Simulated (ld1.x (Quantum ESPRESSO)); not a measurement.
# Silver: generating and testing a TM potential

Task: generate the file, and judge it by its errors in other configurations, its logarithmic derivatives, its ghosts and its cutoff.

Method: ld1.x (Quantum ESPRESSO) 7.5, PBE, scalar-relativistic.

### 1 Settings

The settings as typed:

| Property | Result |
| --- | --- |
| element | silver (Ag, Z = 47) |
| type | norm-conserving Troullier–Martins (Kleinman–Bylander form) |
| frozen core | [Kr] |
| valence charge | 11 |
| reference configuration | 4d8 5s0 5p0 (charge +3) |
| partial waves | 5s (bound, empty): rc 1.65 bohr; 5p (bound, empty): rc 2.40 bohr; 4d (bound): rc 1.20 bohr |
| local potential | all-electron potential smoothed inside 2.05 bohr (lloc = -1) |
| core correction | a·sin(br)/r model core inside 0.85 bohr |

The outer shells as boxes (Hund's rule for the drawing; the calculation is spin-unpolarised):

```
[Kr] core
4d [↑↓][↑↓][↑↓][↑ ][↑ ]
5s [  ]
5p [  ][  ][  ]
```

The nodes and maxima of the atom's own shells, from an earlier all-electron run, set the scale for the radii.

All-electron outer shells of the reference configuration (PBE, scalar-relativistic, ld1.x):

```csv
shell,level (eV),outermost node (bohr),outermost maximum (bohr)
4p,-96.84,0.44,0.87
4d,-43.74,0.43,1.01
5s,-31.44,1.08,2.09
5p,-23.71,1.20,2.43
4f,-9.51,–,3.62
```

### 2 The generation run

Ag.in reads:

```
 &input
   title='Ag', zed=47., rel=1, dft='PBE', iswitch=3,
   config='[Kr] 4d8 5s0 5p0',
   nld=3, rlderiv=2.60, eminld=-5.0, emaxld=5.0, deld=0.02
 /
 &inputp
   pseudotype=2, tm=.true., lloc=-1, rcloc=2.05,
   nlcc=.true., rcore=0.85,
   file_pseudopw='Ag.UPF', file_wfcaegen='ae.wfc', file_wfcncgen='nc.wfc', file_beta='beta', file_chi='chi'
 /
3
5S  1  0   0.00   0.00  1.65  1.65  0.0
5P  2  1   0.00   0.00  2.40  2.40  0.0
4D  3  2   8.00   0.00  1.20  1.20  0.0
 &test
   configts(1)='4d8 5s0 5p0'
 /
```

Launch:

```bash
$ ld1.x < Ag.in > Ag.out
```

The output, Ag.out (without the banner and most projector matrices):

```text
     Program LD1 v.7.5
     --------------------------- All-electron run ----------------------------

     Ag
     scalar relativistic calculation

     atomic number is 47.00
     dft =PBE   lsd =0 sic =0 latt =0  beta=0.20 tr2=1.0E-14
     Exchange-correlation= PBE
                           (   1   4   3   4   0   0   0)
     mesh =1237 r(mesh) =  99.46963 a.u. xmin = -7.00 dx = 0.01250
     1 Ry =  13.60569312 eV, c = 137.03599908

     n l     nl                  e(Ry)          e(Ha)          e(eV)
     1 0     1S 1( 2.00)     -1864.6600      -932.3300    -25369.9918
     2 0     2S 1( 2.00)      -277.0336      -138.5168     -3769.2344
     2 1     2P 1( 6.00)      -248.7863      -124.3932     -3384.9103
     3 0     3S 1( 2.00)       -53.1568       -26.5784      -723.2347
     3 1     3P 1( 6.00)       -43.8795       -21.9397      -597.0106
     4 0     4S 1( 2.00)        -9.8271        -4.9136      -133.7050
     4 1     4P 1( 6.00)        -7.1174        -3.5587       -96.8365
     3 2     3D 1(10.00)       -29.2544       -14.6272      -398.0267
     4 2     4D 1( 8.00)        -3.2149        -1.6075       -43.7412
     5 0     5S 1( 0.00)        -2.3105        -1.1552       -31.4357
     5 1     5P 1( 0.00)        -1.7429        -0.8715       -23.7136

     final scf error:  4.1E-15 reached in  27 iterations

     Etot =  -10627.219911 Ry,   -5313.609956 Ha, -144590.692866 eV

     Ekin =   11041.000807 Ry,    5520.500403 Ha,  150220.468750 eV
     Encl =  -25563.418715 Ry,  -12781.709358 Ha, -347808.030212 eV
     Eh   =    4190.895115 Ry,    2095.447558 Ha,   57020.032851 eV
     Exc  =    -295.697119 Ry,    -147.848559 Ha,   -4023.164255 eV

     normalization and overlap integrals

     s(1S/1S) =  1.000000  <r> =   0.0311  <r2> =    0.0013  r(max) =   0.0202
     s(2S/2S) =  1.000000  <r> =   0.1349  <r2> =    0.0215  r(max) =   0.1136
     s(2P/2P) =  1.000000  <r> =   0.1177  <r2> =    0.0169  r(max) =   0.0907
     s(3S/3S) =  1.000000  <r> =   0.3685  <r2> =    0.1553  r(max) =   0.3328
     s(3P/3P) =  1.000000  <r> =   0.3675  <r2> =    0.1569  r(max) =   0.3246
     s(4S/4S) =  1.000000  <r> =   0.9057  <r2> =    0.9283  r(max) =   0.8186
     s(4P/4P) =  1.000000  <r> =   0.9865  <r2> =    1.1120  r(max) =   0.8714
     s(3D/3D) =  1.000000  <r> =   0.3457  <r2> =    0.1424  r(max) =   0.2725
     s(4D/4D) =  1.000000  <r> =   1.2487  <r2> =    1.8426  r(max) =   1.0124
     s(5S/5S) =  1.000000  <r> =   2.3324  <r2> =    6.0901  r(max) =   2.0904
     s(5P/5P) =  1.000000  <r> =   2.7213  <r2> =    8.2993  r(max) =   2.4287

     ------------------------ End of All-electron run ------------------------

     --------------------- Generating NC pseudopotential ---------------------

      Generating local potential from pseudized AE potential:
      Matching radius rcloc =   2.0500

      Local pseudo, rcloc= 2.064 Estimated cut-off energy=     5.39 Ry

      Computing core charge for nlcc:

       r > 0.86 : true rho core
       r < 0.86 : rho core = a sin(br)/r    a=  17.27  b=   2.58

      Integrated core pseudo-charge :  10.48

      Wfc   5S  rcut= 1.648  Using Troullier-Martins method

      Wfc   5P  rcut= 2.399  Using Troullier-Martins method

      Wfc   4D  rcut= 1.191  Using Troullier-Martins method

     ------------------- End of pseudopotential generation -------------------

     [... the all-electron block is printed once more ...]


     Computing logarithmic derivative in   2.60159
     Computing logarithmic derivative in   2.60159
     Computing the partial wave expansion
     R is outside the sphere for l=    0 j= 0.00
     R is outside the sphere for l=    1 j= 0.00
     R is outside the sphere for l=    2 j= 0.00

     ---------------------- Testing the pseudopotential ----------------------

     Ag
     scalar relativistic calculation

     atomic number is 47.00   valence charge is 11.00
     dft =PBE   lsd =0 sic =0 latt =0  beta=0.20 tr2=1.0E-14
     mesh =1237 r(mesh) =  99.46963 xmin = -7.00 dx = 0.01250

     n l     nl             e AE (Ry)        e PS (Ry)    De AE-PS (Ry)
     3 2     4D   1( 8.00)       -3.21492       -3.21492        0.00000
     1 0     5S   1( 0.00)       -2.31048       -2.31047       -0.00001
     2 1     5P   1( 0.00)       -1.74292       -1.74292        0.00000

     eps = 1.0E-15  iter =  4

     Etot =  -10627.219911 Ry,   -5313.609956 Ha, -144590.692866 eV
     Etotps =   -88.591815 Ry,     -44.295907 Ha,   -1205.353046 eV

     Ekin =      62.164512 Ry,      31.082256 Ha,     845.791275 eV
     Encl =    -135.605463 Ry,     -67.802731 Ha,   -1845.006314 eV
     Ehrt =      46.071945 Ry,      23.035973 Ha,     626.840746 eV
     Ecxc =     -32.197584 Ry,     -16.098792 Ha,    -438.070450 eV
     (Ecc =     -18.074004 Ry,      -9.037002 Ha,    -245.909349 eV)
     Epseu=     -29.025225 Ry,     -14.512612 Ha,    -394.908303 eV

     ---------------------- End of pseudopotential test ----------------------
```

Run time: 1.7 s. Hardware: 1 thread of Neoverse-V2, shared host. This counts the later configuration tests of the new file too.

All-electron and pseudo partial waves u(r) = r·R(r), from the program's wave files:

```csv
r (bohr),4d AE,4d PS
0.120,-0.3091,0.0098
0.240,-0.4847,0.0720
0.360,-0.2290,0.2110
0.480,0.1674,0.4102
0.600,0.5185,0.6227
0.720,0.7644,0.7995
0.840,0.9045,0.9132
0.960,0.9603,0.9616
1.080,0.9576,0.9576
1.200,0.9178,0.9178
1.320,0.8566,0.8566
1.440,0.7848,0.7848
1.560,0.7092,0.7092
1.680,0.6343,0.6343
1.800,0.5627,0.5627
1.920,0.4960,0.4960
2.040,0.4348,0.4348
2.160,0.3795,0.3795
2.280,0.3299,0.3299
2.400,0.2859,0.2859
2.520,0.2470,0.2470
2.640,0.2128,0.2128
2.760,0.1829,0.1829
2.880,0.1568,0.1568
3.000,0.1341,0.1341
3.120,0.1144,0.1144
```

### 3 Transferability test

Ag.test.in reads:

```
 &input
   title='Ag', zed=47., rel=1, dft='PBE', iswitch=2,
   config='[Kr] 4d8 5s0 5p0'
 /
 &test
   file_pseudo='Ag.UPF', nconf=8,
   configts(1)='4d8 5s0 5p0',
   configts(2)='4d10 5s1 5p0',
   configts(3)='4d10 5s0 5p0',
   configts(4)='4d9 5s0 5p0',
   configts(5)='4d9 5s1 5p1',
   configts(6)='4d9 5s2 5p0',
   configts(7)='4d7 5s0 5p0',
   configts(8)='4d10 5s0.5 5p0'
 /
```

Launch:

```bash
$ ld1.x < Ag.test.in > Ag.test.out
```

Ag.test.out, the pseudopotential blocks, each with the warnings that came before it:

```text
     ---------------------- Testing the pseudopotential ----------------------

     Ag
     scalar relativistic calculation

     atomic number is 47.00   valence charge is 11.00
     dft =PBE   lsd =0 sic =0 latt =0  beta=0.20 tr2=1.0E-14
     mesh =1237 r(mesh) =  99.46963 xmin = -7.00 dx = 0.01250

     n l     nl             e AE (Ry)        e PS (Ry)    De AE-PS (Ry)
     3 2     4D   1( 8.00)       -3.21492       -3.21492        0.00000
     1 0     5S   1( 0.00)       -2.31048       -2.31047       -0.00001
     2 1     5P   1( 0.00)       -1.74292       -1.74292        0.00000

     eps = 6.1E-15  iter =  4

     Etot =  -10627.219911 Ry,   -5313.609956 Ha, -144590.692866 eV
     Etotps =   -88.591817 Ry,     -44.295908 Ha,   -1205.353069 eV

     Ekin =      62.164511 Ry,      31.082255 Ha,     845.791257 eV
     Encl =    -135.605463 Ry,     -67.802732 Ha,   -1845.006319 eV
     Ehrt =      46.071945 Ry,      23.035973 Ha,     626.840750 eV
     Ecxc =     -32.197584 Ry,     -16.098792 Ha,    -438.070451 eV
     (Ecc =     -18.074004 Ry,      -9.037002 Ha,    -245.909349 eV)
     Epseu=     -29.025225 Ry,     -14.512613 Ha,    -394.908305 eV

     ---------------------- End of pseudopotential test ----------------------

     BEWARE! Errors in PS-KS equations
     Warning: n=1, l=0 expected 0 nodes, found 1
     Warning: n=2, l=1 expected 0 nodes, found 3
     Warning: n=3, l=2 expected 0 nodes, found 1
     ---------------------- Testing the pseudopotential ----------------------

     Ag
     [...]
     n l     nl             e AE (Ry)        e PS (Ry)    De AE-PS (Ry)
     3 2     4D   1(10.00)       -0.54707       -0.00000       -0.54707  !
     1 0     5S   1( 1.00)       -0.32373       -0.42086        0.09712  !
     2 1     5P   1( 0.00)       -0.05415       -0.05415        0.00000

     eps = 1.3E-15  iter = 48

     Etot =  -10632.075544 Ry,   -5316.037772 Ha, -144656.757108 eV
     Etotps =   -18.494861 Ry,      -9.247430 Ha,    -251.635398 eV
     dEtot_ae =      -4.855632 Ry
     dEtot_ps =      70.096956 Ry,   Delta E=     -74.952588 Ry

     [...]
     ---------------------- End of pseudopotential test ----------------------

     ---------------------- Testing the pseudopotential ----------------------

     Ag
     [...]
     n l     nl             e AE (Ry)        e PS (Ry)    De AE-PS (Ry)
     3 2     4D   1(10.00)       -1.14941       -1.12935       -0.02006  !
     1 0     5S   1( 0.00)       -0.82952       -0.82952        0.00000
     2 1     5P   1( 0.00)       -0.46274       -0.47537        0.01263  !

     eps = 3.0E-16  iter =  9

     Etot =  -10631.505396 Ry,   -5315.752698 Ha, -144648.999851 eV
     Etotps =   -92.847884 Ry,     -46.423942 Ha,   -1263.259811 eV
     dEtot_ae =      -4.285484 Ry
     dEtot_ps =      -4.256067 Ry,   Delta E=      -0.029417 Ry

     [...]
     ---------------------- End of pseudopotential test ----------------------

     ---------------------- Testing the pseudopotential ----------------------

     Ag
     [...]
     n l     nl             e AE (Ry)        e PS (Ry)    De AE-PS (Ry)
     3 2     4D   1( 9.00)       -2.12347       -2.10608       -0.01739  !
     1 0     5S   1( 0.00)       -1.52825       -1.52825        0.00000
     2 1     5P   1( 0.00)       -1.05448       -1.06238        0.00789  !

     eps = 7.8E-16  iter =  7

     Etot =  -10629.880051 Ry,   -5314.940025 Ha, -144626.885902 eV
     Etotps =   -91.242298 Ry,     -45.621149 Ha,   -1241.414705 eV
     dEtot_ae =      -2.660139 Ry
     dEtot_ps =      -2.650481 Ry,   Delta E=      -0.009658 Ry

     [...]
     ---------------------- End of pseudopotential test ----------------------

     BEWARE! Errors in PS-KS equations
     ---------------------- Testing the pseudopotential ----------------------

     Ag
     [...]
     n l     nl             e AE (Ry)        e PS (Ry)    De AE-PS (Ry)
     3 2     4D   1( 9.00)       -0.92072       -1.51085        0.59013  !
     1 0     5S   1( 1.00)       -0.49606       -0.64488        0.14882  !
     2 1     5P   1( 1.00)       -0.15316       -0.59955        0.44639  !

     eps = 1.7E-15  iter = 33

     Etot =  -10631.445495 Ry,   -5315.722747 Ha, -144648.184856 eV
     Etotps =   -92.715069 Ry,     -46.357534 Ha,   -1261.452770 eV
     dEtot_ae =      -4.225583 Ry
     dEtot_ps =      -4.123252 Ry,   Delta E=      -0.102331 Ry

     [...]
     ---------------------- End of pseudopotential test ----------------------

     BEWARE! Errors in PS-KS equations
     ---------------------- Testing the pseudopotential ----------------------

     Ag
     [...]
     n l     nl             e AE (Ry)        e PS (Ry)    De AE-PS (Ry)
     3 2     4D   1( 9.00)       -0.78718       -2.10608        1.31890  !
     1 0     5S   1( 2.00)       -0.40805       -0.40805        0.00000
     2 1     5P   1( 0.00)       -0.09034       -0.07659       -0.01374  !

     eps = 3.9E-15  iter = 28

     Etot =  -10631.775891 Ry,   -5315.887945 Ha, -144652.680124 eV
     Etotps =   -92.058401 Ry,     -46.029200 Ha,   -1252.518350 eV
     dEtot_ae =      -4.555979 Ry
     dEtot_ps =      -3.466584 Ry,   Delta E=      -1.089395 Ry

     [...]
     ---------------------- End of pseudopotential test ----------------------

     ---------------------- Testing the pseudopotential ----------------------

     Ag
     [...]
     n l     nl             e AE (Ry)        e PS (Ry)    De AE-PS (Ry)
     3 2     4D   1( 7.00)       -4.40306       -4.43519        0.03213  !
     1 0     5S   1( 0.00)       -3.16250       -3.16250        0.00000
     2 1     5P   1( 0.00)       -2.50954       -2.50808       -0.00146

     eps = 5.1E-17  iter =  7

     Etot =  -10623.418864 Ry,   -5311.709432 Ha, -144538.976976 eV
     Etotps =   -84.775360 Ry,     -42.387680 Ha,   -1153.427527 eV
     dEtot_ae =       3.801048 Ry
     dEtot_ps =       3.816457 Ry,   Delta E=      -0.015409 Ry

     [...]
     ---------------------- End of pseudopotential test ----------------------

     BEWARE! Errors in PS-KS equations
     ---------------------- Testing the pseudopotential ----------------------

     Ag
     [...]
     n l     nl             e AE (Ry)        e PS (Ry)    De AE-PS (Ry)
     3 2     4D   1(10.00)       -0.83550       -1.12935        0.29385  !
     1 0     5S   1( 0.50)       -0.56705       -0.56705        0.00000
     2 1     5P   1( 0.00)       -0.24582       -0.31957        0.07375  !

     eps = 9.7E-15  iter = 15

     Etot =  -10631.853820 Ry,   -5315.926910 Ha, -144653.740400 eV
     Etotps =   -93.131405 Ry,     -46.565703 Ha,   -1267.117321 eV
     dEtot_ae =      -4.633908 Ry
     dEtot_ps =      -4.539589 Ry,   Delta E=      -0.094319 Ry

     [...]
     ---------------------- End of pseudopotential test ----------------------
```

4 tests gave no usable energy difference (4d10 5s1 5p0; 4d9 5s1 5p1; 4d9 5s2 5p0; 4d10 5s0.5 5p0).

The tests as a table, with energies relative to 4d8 5s0 5p0.

```csv
valence configuration,charge,ΔE all-electron (eV),error AE − PS (meV)
4d10 5s0 5p0,+1,-58.307,-400
4d9 5s0 5p0,+2,-36.193,-131
4d7 5s0 5p0,+4,51.716,-210
```

### 4 Logarithmic derivatives

Taken from the files of the generation run. The phase is arctan(r·u′/u) with u = r·R, unwrapped, with energies in Ry. A pole is an energy at which the radial function vanishes at the test radius. The pseudo phase is shifted by a multiple of π to meet the all-electron one at the reference energy. Levels narrower than the energy grid can be missing from the poles. The last column is the largest difference on the grid between −1 and +1 Ry.

| channel | radius (bohr) | reference (Ry) | poles AE | poles PS | window around the reference with phases within 0.05 rad (Ry) | largest difference near zero (rad) |
| --- | --- | --- | --- | --- | --- | --- |
| s | 2.60 | -2.31 | -0.67 | -2.35, -0.43 | -2.3 to 0.9 | 0.051 |
| p | 2.60 | -1.74 | 0.60 | -0.05, 2.27 | below -0.3 | 2.703 |
| d | 2.60 | -3.21 | -3.08, 2.91 | -3.08, 3.27 | below -0.7 | 0.171 |

Phases (rad) along the scan:

```csv
E (Ry),p AE,p PS,s AE,s PS
-5.00,1.333,1.326,1.297,4.433
-4.48,1.303,1.296,1.251,4.384
-3.96,1.262,1.254,1.174,4.302
-3.44,1.198,1.189,1.016,4.130
-2.92,1.083,1.073,0.550,3.625
-2.40,0.820,0.810,-0.682,2.431
-1.88,0.037,0.035,-1.267,-1.248
-1.36,-0.947,-0.956,-1.456,-1.432
-0.84,-1.302,-1.327,-1.549,-1.523
-0.32,-1.446,-1.498,-1.610,-1.581
0.20,-1.527,-1.653,-1.659,-1.625
0.72,-1.583,-2.715,-1.708,-1.663
1.24,-1.627,-4.529,-1.763,-1.702
1.76,-1.669,-4.656,-1.839,-1.746
2.28,-1.715,-4.713,-1.966,-1.802
2.80,-1.772,-4.755,-2.244,-1.886
3.32,-1.857,-4.793,-3.025,-2.034
3.84,-2.014,-4.833,-3.968,-2.377
4.36,-2.412,-4.882,-4.322,-3.248
4.88,-3.457,-4.955,-4.468,-4.038
```

### 5 Cutoff and ghost test in a Bessel basis

This step uses the generator's waves and projectors in a separate script. Basis: spherical Bessel functions vanishing at 20 bohr, q² up to the cutoff; potential fixed at the reference.

All-electron valence levels (Ry): 5s -2.3105, 5p -1.7429, 4d -3.2149. The lowest levels of each channel (Ry) by cutoff; the last column sums, over occupied levels, occupation times the distance from the level at 400 Ry. A positive value at high cutoff is not a bound level.

```csv
cutoff (Ry),s #1,s #2,p #1,d #1,f #1,Σ f·Δε (mRy)
8,-2.2790,-0.9413,-1.7375,-1.6887,-0.6626,12210.2
12,-2.3096,-0.9734,-1.7422,-1.9597,-0.6672,10041.9
18,-2.3178,-1.9241,-1.7425,-2.3455,-0.6689,6955.6
25,-2.3251,-2.2612,-1.7429,-2.6558,-0.6692,4473.4
35,-2.3550,-2.3059,-1.7429,-3.0025,-0.6692,1699.7
50,-2.3576,-2.3082,-1.7429,-3.1824,-0.6692,260.2
60,-2.3579,-2.3084,-1.7429,-3.2052,-0.6692,78.2
80,-2.3599,-2.3094,-1.7429,-3.2142,-0.6692,5.4
100,-2.3608,-2.3098,-1.7429,-3.2149,-0.6692,0.6
120,-2.3614,-2.3101,-1.7429,-3.2149,-0.6692,0.6
400,-2.3622,-2.3105,-1.7429,-3.2149,-0.6692,0.0
```

The sum stays within 10 mRy from 80 Ry and within 1 mRy from 100 Ry. The sum leaves out empty levels, which can need more. Ghost test: ghost state, bound below the all-electron valence or empty levels of the same l: s at -32.1 eV.

### 6 What came out

```
                                                quantity                                          value
               cutoffs for 10 and 1 mRy, occupied levels                               80 Ry and 100 Ry
                                            bound ghosts                                 s at -32.14 eV
                            largest test error (AE − PS)  -400 meV, for 4d10 5s0 5p0 (4 tests unsolved)
largest phase difference near zero energy, channels read                                      2.703 rad
```

A bound ghost (s) makes it unfit for use: electrons can fall into a state that the atom doesn't have. By total energies transferability is poor: the largest error is 400 meV on 58.3 eV, for 4d10 5s0 5p0. Of the tests 4 gave no usable energy difference, which is a warning in itself. It counts as hard, with 80 Ry needed at the looser tolerance. Near zero energy the largest phase difference among the channels read is 2.70 rad, in the p channel. The pseudo curves have poles with no partner nearby in the atom's: s at -2.35 Ry, p at -0.05 Ry. These are tests on the free atom; a crystal test is still owed.
